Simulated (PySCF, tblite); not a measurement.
# C₇H₆O₄S: Lewis adducts

What do calculations give for the Lewis adducts of C₇H₆O₄S (`O=Cc1ccccc1S(=O)(=O)O`)?

Computed with tblite 0.8.0 and PySCF 2.14.0 and routines of our own; the level stands in each step. Atoms count from 0.

## (1) The system as given

18 atoms, charge 0, multiplicity 1; geometry from: start built from the parent or by distance geometry.

## (2) Geometry optimisation with GFN2-xTB

The job: settings as JSON, then the geometry in Å.

```
{"job": {"kind": "relax", "xc": "GFN2-xTB", "basis": "xTB"}, "charge": 0, "multiplicity": 1}
O     -0.051400    -3.219200     0.107700
C      0.456700    -2.114400     0.268400
C     -0.274200    -0.867600     0.125500
C     -1.681100    -0.948000    -0.095200
C     -2.469000     0.177700    -0.210900
C     -1.888900     1.441000    -0.183900
C     -0.500900     1.567700     0.003100
C      0.302700     0.421000     0.164600
S      2.042100     0.612900     0.354900
O      2.388300     0.050400     1.638700
O      2.378800     1.971400    -0.012000
O      2.672600    -0.301400    -0.802700
H      1.513500    -2.073500     0.602600
H     -2.150100    -1.943100    -0.117600
H     -3.546700     0.101700    -0.370200
H     -2.498900     2.335500    -0.266700
H     -0.056300     2.562100     0.047800
H      3.345300     0.238400    -1.277500
```

Launch:

```sh
$ OMP_NUM_THREADS=1 python redox_run.py task.json out
```

One launch serves the whole session: the jobs run in the order shown.

Output:

```text
step      E/eV     max force
  0   -1020.84739    1.898
  1   -1020.95097    1.772
  2   -1020.98979    0.689
  3   -1021.01474    0.386
  4   -1021.03030    0.296
  5   -1021.03747    0.254
  6   -1021.04528    0.240
  7   -1021.05183    0.219
  8   -1021.05588    0.220
  9   -1021.05868    0.142
 10   -1021.06118    0.142
 11   -1021.06320    0.121
 12   -1021.06453    0.093
 13   -1021.06571    0.082
 14   -1021.06712    0.097
 15   -1021.06878    0.115
 16   -1021.07027    0.094
 17   -1021.07117    0.062
 18   -1021.07165    0.048
 19   -1021.07200    0.053
 20   -1021.07242    0.059
 21   -1021.07284    0.049
 22   -1021.07318    0.049
 23   -1021.07346    0.044
 24   -1021.07380    0.052
 25   -1021.07425    0.056
 26   -1021.07474    0.043
 27   -1021.07512    0.045
 28   -1021.07539    0.042
 29   -1021.07564    0.046
 30   -1021.07596    0.049
 31   -1021.07634    0.051
 32   -1021.07675    0.054
 33   -1021.07721    0.062
 34   -1021.07773    0.053
 35   -1021.07822    0.050
 36   -1021.07856    0.048
 37   -1021.07878    0.036
 38   -1021.07900    0.033
 39   -1021.07926    0.040
 40   -1021.07953    0.043
 41   -1021.07976    0.041
 42   -1021.07996    0.031
 43   -1021.08014    0.031
 44   -1021.08033    0.031
 45   -1021.08050    0.032
 46   -1021.08068    0.044
 47   -1021.08090    0.050
 48   -1021.08115    0.039
 49   -1021.08137    0.048
 50   -1021.08153    0.033
 51   -1021.08165    0.029
 52   -1021.08177    0.023
 53   -1021.08187    0.019
 54   -1021.08193    0.017
 55   -1021.08197    0.014
 56   -1021.08200    0.012
 57   -1021.08202    0.010
 58   -1021.08204    0.008
```

The steps of the relaxation: (not every step is listed)

| step | energy from step 0 (eV) | largest force (eV/Å) |
| --- | --- | --- |
| 0 | 0.0000 | 1.8982 |
| 1 | -0.1036 | 1.7720 |
| 2 | -0.1424 | 0.6891 |
| 3 | -0.1673 | 0.3862 |
| 4 | -0.1829 | 0.2964 |
| 5 | -0.1901 | 0.2537 |
| 6 | -0.1979 | 0.2397 |
| 7 | -0.2044 | 0.2190 |
| 8 | -0.2085 | 0.2197 |
| 12 | -0.2171 | 0.0929 |
| 16 | -0.2229 | 0.0938 |
| 20 | -0.2250 | 0.0594 |
| 24 | -0.2264 | 0.0517 |
| 28 | -0.2280 | 0.0418 |
| 32 | -0.2294 | 0.0538 |
| 36 | -0.2312 | 0.0477 |
| 40 | -0.2321 | 0.0427 |
| 44 | -0.2329 | 0.0305 |
| 48 | -0.2338 | 0.0392 |
| 52 | -0.2344 | 0.0229 |
| 53 | -0.2345 | 0.0192 |
| 54 | -0.2345 | 0.0169 |
| 55 | -0.2346 | 0.0142 |
| 56 | -0.2346 | 0.0115 |
| 57 | -0.2346 | 0.0105 |
| 58 | -0.2346 | 0.0082 |

Distances of close pairs at the start and the end, largest changes first:

| bond | before (Å) | after (Å) | change (Å) |
| --- | --- | --- | --- |
| C6–C7 | 1.410 | 1.378 | -0.032 |
| C2–C3 | 1.426 | 1.397 | -0.030 |
| C1–C2 | 1.452 | 1.478 | +0.026 |
| O11–H17 | 0.985 | 0.959 | -0.026 |
| O0–C1 | 1.227 | 1.204 | -0.023 |
| C2–C7 | 1.412 | 1.390 | -0.022 |
| C7–S8 | 1.760 | 1.783 | +0.022 |
| C3–H13 | 1.100 | 1.080 | -0.020 |

The final coordinates are the input of the step that follows.

## (3) Infrared spectrum with GFN2-xTB

The job: settings as JSON, then the geometry in Å.

```
{"job": {"kind": "ir", "xc": "GFN2-xTB", "basis": "xTB"}, "charge": 0, "multiplicity": 1}
O      0.018483    -3.215745     0.137334
C      0.466516    -2.114879     0.327816
C     -0.318428    -0.874870     0.150085
C     -1.696029    -0.956186    -0.064658
C     -2.449171     0.189977    -0.243326
C     -1.838514     1.435267    -0.223081
C     -0.468929     1.529122    -0.017994
C      0.271982     0.383179     0.173720
S      2.026666     0.584416     0.416153
O      2.448858    -0.082513     1.601979
O      2.384759     1.957126     0.226232
O      2.592434    -0.226419    -0.863583
H      1.503373    -1.949925     0.653712
H     -2.149681    -1.935895    -0.085699
H     -3.514106     0.115214    -0.403364
H     -2.423337     2.330334    -0.369471
H      0.042609     2.478393    -0.004609
H      3.084996     0.366038    -1.434560
```

Output:

```text
mode    cm-1     km/mol
  1      44.9      4.71
  2      79.8      6.99
  3      97.3      1.59
  4     142.5      2.47
  5     178.5     47.59
  6     186.7     65.82
  7     206.0      0.02
  8     264.5      0.05
  9     282.3      4.99
 10     317.9     25.74
 11     379.6     14.89
 12     413.0      8.81
 13     429.6     53.60
 14     478.2     24.88
 15     491.7     42.55
 16     533.5    229.35
 17     617.5      3.10
 18     670.6      8.38
 19     693.1     55.75
 20     736.6    389.52
 21     776.5     22.03
 22     823.1     36.92
 23     879.8    133.73
 24     897.8      1.59
 25     923.6      0.15
 26     933.2      0.10
 27     936.7      0.22
 28    1034.3     14.63
 29    1077.3      0.77
 30    1127.4    247.63
 31    1156.9    162.83
 32    1169.4      5.17
 33    1213.0     46.20
 34    1229.5     46.62
 35    1285.5    435.59
 36    1320.7     10.80
 37    1365.1     34.01
 38    1420.1      1.12
 39    1445.4     10.36
 40    1559.8     11.11
 41    1590.9     14.84
 42    1745.1    304.53
 43    2881.2     29.67
 44    3089.8      2.54
 45    3096.6      3.29
 46    3102.5     13.43
 47    3111.7      3.42
 48    3597.2     75.00
ZPE 311.231  H(298)-E 344.093  G(298)-E 214.090 kJ/mol  S 436.03 J/(mol K)
```

Which atoms move in the most intense modes:

| cm⁻¹ | km/mol | atoms |
| --- | --- | --- |
| 534 | 229.3 | S8 36 %, O10 17 %, O9 17 % |
| 737 | 389.5 | S8 37 %, O11 37 % |
| 880 | 133.7 | H17 79 %, O11 15 % |
| 1127 | 247.6 | O10 24 %, O9 21 %, S8 15 % |
| 1157 | 162.8 | H13 18 %, C7 16 %, H14 15 %, O10 12 % |
| 1286 | 435.6 | S8 43 %, O9 31 %, O10 22 % |
| 1745 | 304.5 | C1 58 %, O0 40 % |
| 3597 | 75.0 | H17 94 % |

## (4) Relaxing the molecule at PBE0-D3(BJ)/ma-def2-SVP

The job, as its differences from that of step 3:

```diff
@@ -1,2 +1,2 @@
-{"job": {"kind": "ir", "xc": "GFN2-xTB", "basis": "xTB"}, "charge": 0, "multiplicity": 1}
+{"job": {"xc": "PBE0", "basis": "ma-def2-SVP", "d3": "d3bj", "grid": 1, "kind": "geom"}, "charge": 0, "multiplicity": 1}
 O      0.018483    -3.215745     0.137334
```

Output:

```text
step   0  E = -968.09300311  max force = 0.033370
step   1  E = -968.09748470  max force = 0.005031
step   2  E = -968.09771474  max force = 0.001817
step   3  E = -968.09784246  max force = 0.001874
step   4  E = -968.09792514  max force = 0.002127
step   5  E = -968.09797906  max force = 0.000838
step   6  E = -968.09802040  max force = 0.000512
step   7  E = -968.09804447  max force = 0.000747
step   8  E = -968.09805316  max force = 0.000324
optimisation converged
```

It took 5.5 min on 1 thread of Arm Neoverse V1, shared host; peak memory 1.3 GiB.

Relaxation path:

| step | energy from step 0 (eV) | largest force component (eV/Å) |
| --- | --- | --- |
| 0 | 0.0000 | 1.7160 |
| 1 | -0.1220 | 0.2587 |
| 2 | -0.1282 | 0.0934 |
| 3 | -0.1317 | 0.0964 |
| 4 | -0.1339 | 0.1094 |
| 5 | -0.1354 | 0.0431 |
| 6 | -0.1365 | 0.0263 |
| 7 | -0.1372 | 0.0384 |
| 8 | -0.1374 | 0.0167 |

Distances of close pairs at the start and the end, largest changes first:

| bond | before (Å) | after (Å) | change (Å) |
| --- | --- | --- | --- |
| S8–O10 | 1.431 | 1.455 | +0.023 |
| S8–O9 | 1.425 | 1.447 | +0.023 |
| C1–C2 | 1.478 | 1.496 | +0.018 |
| C2–C7 | 1.390 | 1.406 | +0.016 |
| C6–C7 | 1.378 | 1.392 | +0.014 |
| C6–H16 | 1.078 | 1.091 | +0.013 |
| C5–H15 | 1.079 | 1.092 | +0.013 |
| C3–H13 | 1.080 | 1.093 | +0.013 |

The next job starts from the end point, and lists it.

| at the end point | value |
| --- | --- |
| point group (found at 0.08 Å tolerance) | C1 |
| rotational constants (GHz, main isotopes) | 1.193, 0.783, 0.524 |
| dipole moment (D) | 5.40 |

## (5) Single point (C₇H₆O₄S): wB97X-D3(BJ)/ma-def2-SVP

Geometry: PBE0-D3(BJ)/ma-def2-SVP.

The job: settings as JSON, then the geometry in Å.

```
{"job": {"kind": "sp", "xc": "wB97X", "basis": "ma-def2-SVP", "d3": "d3bj", "grid": 2}, "charge": 0, "multiplicity": 1}
O      0.093378    -3.234810     0.339000
C      0.574527    -2.130050     0.391698
C     -0.241678    -0.901507     0.140116
C     -1.596527    -1.070623    -0.158406
C     -2.418791     0.023551    -0.411143
C     -1.893838     1.314070    -0.375408
C     -0.543730     1.511081    -0.087789
C      0.267584     0.408919     0.168816
S      1.968005     0.753377     0.572210
O      2.332404     0.040279     1.777607
O      2.196714     2.181624     0.418644
O      2.763426     0.001832    -0.632921
H      1.647907    -1.985440     0.631874
H     -1.982928    -2.092291    -0.183773
H     -3.476005    -0.131156    -0.637588
H     -2.534113     2.177002    -0.571055
H     -0.112005     2.512878    -0.052329
H      2.923332     0.640202    -1.345589
```

Output:

```text
coarse grid: 17296 points
cycle   1  E = -968.4583031553  dE =  3.440e+00  |g| = 1.413e+00  |ddm| = 1.520e+01
cycle   2  E = -968.1422933442  dE =  3.160e-01  |g| = 2.002e+00  |ddm| = 1.660e+01
cycle   3  E = -968.8745695758  dE = -7.323e-01  |g| = 1.564e-01  |ddm| = 9.751e+00
cycle   4  E = -968.8787629877  dE = -4.193e-03  |g| = 8.952e-02  |ddm| = 1.147e+00
cycle   5  E = -968.8804310111  dE = -1.668e-03  |g| = 1.407e-02  |ddm| = 8.181e-01
cycle   6  E = -968.8804961172  dE = -6.511e-05  |g| = 8.097e-03  |ddm| = 1.758e-01
cycle   7  E = -968.8805155711  dE = -1.945e-05  |g| = 2.499e-03  |ddm| = 6.287e-02
cycle   8  E = -968.8805193140  dE = -3.743e-06  |g| = 1.350e-03  |ddm| = 2.947e-02
final grid: 167272 points
cycle   9  E = -969.0279099103  dE = -3.528e-05  |g| = 8.813e-03  |ddm| = 1.815e-01
cycle  10  E = -969.0279040423  dE =  5.868e-06  |g| = 1.083e-02  |ddm| = 6.824e-02
cycle  11  E = -969.0279250375  dE = -2.100e-05  |g| = 1.034e-03  |ddm| = 4.076e-02
cycle  12  E = -969.0279252603  dE = -2.228e-07  |g| = 3.154e-04  |ddm| = 4.682e-03
cycle  13  E = -969.0279252900  dE = -2.967e-08  |g| = 1.315e-04  |ddm| = 2.350e-03
cycle  14  E = -969.0279252953  dE = -5.301e-09  |g| = 3.446e-05  |ddm| = 5.182e-04
converged SCF energy = -969.0279252953
```

Run time: 30 s. Hardware: 1 thread of Arm Neoverse V1, shared host; peak memory 1.2 GiB.

## (6) Optimising the geometry with GFN2-xTB

This step treats C₇H₇O₄S−, `O=S(=O)(O)c1ccccc1C[O-]`.

The job: settings as JSON, then the geometry in Å.

```
{"job": {"kind": "relax", "xc": "GFN2-xTB", "basis": "xTB"}, "charge": -1, "multiplicity": 1}
O      0.109600    -3.240900     0.333700
C      0.563800    -2.121400     0.368700
C     -0.224200    -0.909100     0.143300
C     -1.599000    -1.056000    -0.179000
C     -2.422000     0.019700    -0.399800
C     -1.904800     1.312300    -0.384200
C     -0.543300     1.516900    -0.098800
C      0.279000     0.417900     0.173800
S      1.977000     0.746500     0.571000
O      2.323000     0.037600     1.782900
O      2.189800     2.177700     0.411800
O      2.755000    -0.004900    -0.633000
H      1.636700    -1.983100     0.648500
H     -1.975500    -2.094200    -0.192600
H     -3.483500    -0.114200    -0.637100
H     -2.540500     2.178900    -0.550100
H     -0.110800     2.519100    -0.049300
H      2.919800     0.628800    -1.349100
H      0.381900    -2.030200     1.481900
```

Output:

```text
step      E/eV     max force
  0   -1038.81988    8.709
  1   -1039.60399    4.329
  2   -1039.95109    2.651
  3   -1040.34742    1.377
  4   -1040.41483    0.819
  5   -1040.45846    0.641
  6   -1040.47503    0.421
  7   -1040.48422    0.295
  8   -1040.49179    0.251
  9   -1040.49767    0.216
 10   -1040.50470    0.212
 11   -1040.51117    0.247
 12   -1040.51722    0.237
 13   -1040.52117    0.129
 14   -1040.52358    0.134
 15   -1040.52569    0.148
 16   -1040.52844    0.175
 17   -1040.53220    0.180
 18   -1040.53631    0.134
 19   -1040.53963    0.132
 20   -1040.54172    0.108
 21   -1040.54313    0.090
 22   -1040.54431    0.075
 23   -1040.54533    0.088
 24   -1040.54636    0.086
 25   -1040.54751    0.090
 26   -1040.54872    0.076
 27   -1040.54984    0.068
 28   -1040.55090    0.070
 29   -1040.55203    0.073
 30   -1040.55327    0.101
 31   -1040.55439    0.096
 32   -1040.55526    0.068
 33   -1040.55603    0.080
 34   -1040.55685    0.078
 35   -1040.55765    0.064
 36   -1040.55831    0.057
 37   -1040.55881    0.047
 38   -1040.55924    0.053
 39   -1040.55965    0.043
 40   -1040.56005    0.043
 41   -1040.56048    0.042
 42   -1040.56101    0.067
 43   -1040.56170    0.066
 44   -1040.56247    0.068
 45   -1040.56322    0.055
 46   -1040.56376    0.055
 47   -1040.56437    0.063
 48   -1040.56490    0.057
 49   -1040.56540    0.050
 50   -1040.56572    0.043
 51   -1040.56600    0.045
 52   -1040.56623    0.036
 53   -1040.56644    0.029
 54   -1040.56658    0.026
 55   -1040.56670    0.028
 56   -1040.56683    0.024
 57   -1040.56695    0.026
 58   -1040.56704    0.021
 59   -1040.56709    0.014
 60   -1040.56713    0.013
 61   -1040.56717    0.019
 62   -1040.56722    0.022
 63   -1040.56725    0.015
 64   -1040.56726    0.010
 65   -1040.56728    0.009
```

The steps of the relaxation: (not every step is listed)

| step | energy from step 0 (eV) | largest force (eV/Å) |
| --- | --- | --- |
| 0 | 0.0000 | 8.7085 |
| 1 | -0.7841 | 4.3290 |
| 2 | -1.1312 | 2.6510 |
| 3 | -1.5275 | 1.3769 |
| 4 | -1.5949 | 0.8190 |
| 5 | -1.6386 | 0.6407 |
| 6 | -1.6552 | 0.4210 |
| 7 | -1.6643 | 0.2945 |
| 8 | -1.6719 | 0.2514 |
| 13 | -1.7013 | 0.1294 |
| 18 | -1.7164 | 0.1345 |
| 23 | -1.7254 | 0.0882 |
| 28 | -1.7310 | 0.0702 |
| 33 | -1.7361 | 0.0802 |
| 38 | -1.7394 | 0.0525 |
| 43 | -1.7418 | 0.0663 |
| 48 | -1.7450 | 0.0573 |
| 53 | -1.7466 | 0.0289 |
| 58 | -1.7472 | 0.0211 |
| 60 | -1.7472 | 0.0132 |
| 61 | -1.7473 | 0.0185 |
| 62 | -1.7473 | 0.0220 |
| 63 | -1.7474 | 0.0151 |
| 64 | -1.7474 | 0.0100 |
| 65 | -1.7474 | 0.0091 |

Close pairs (by a distance rule), those that changed most:

| bond | before (Å) | after (Å) | change (Å) |
| --- | --- | --- | --- |
| O0–C1 | 1.209 | 1.304 | +0.095 |
| C1–C2 | 1.463 | 1.530 | +0.067 |
| C2–C7 | 1.420 | 1.391 | -0.029 |
| C3–H13 | 1.104 | 1.082 | -0.023 |
| C5–C6 | 1.406 | 1.385 | -0.021 |
| C6–C7 | 1.399 | 1.380 | -0.019 |
| C2–C3 | 1.420 | 1.402 | -0.018 |
| S8–O9 | 1.446 | 1.429 | -0.017 |

The final coordinates are the input of the step that follows.

(Part 1 of 3 ends here.)
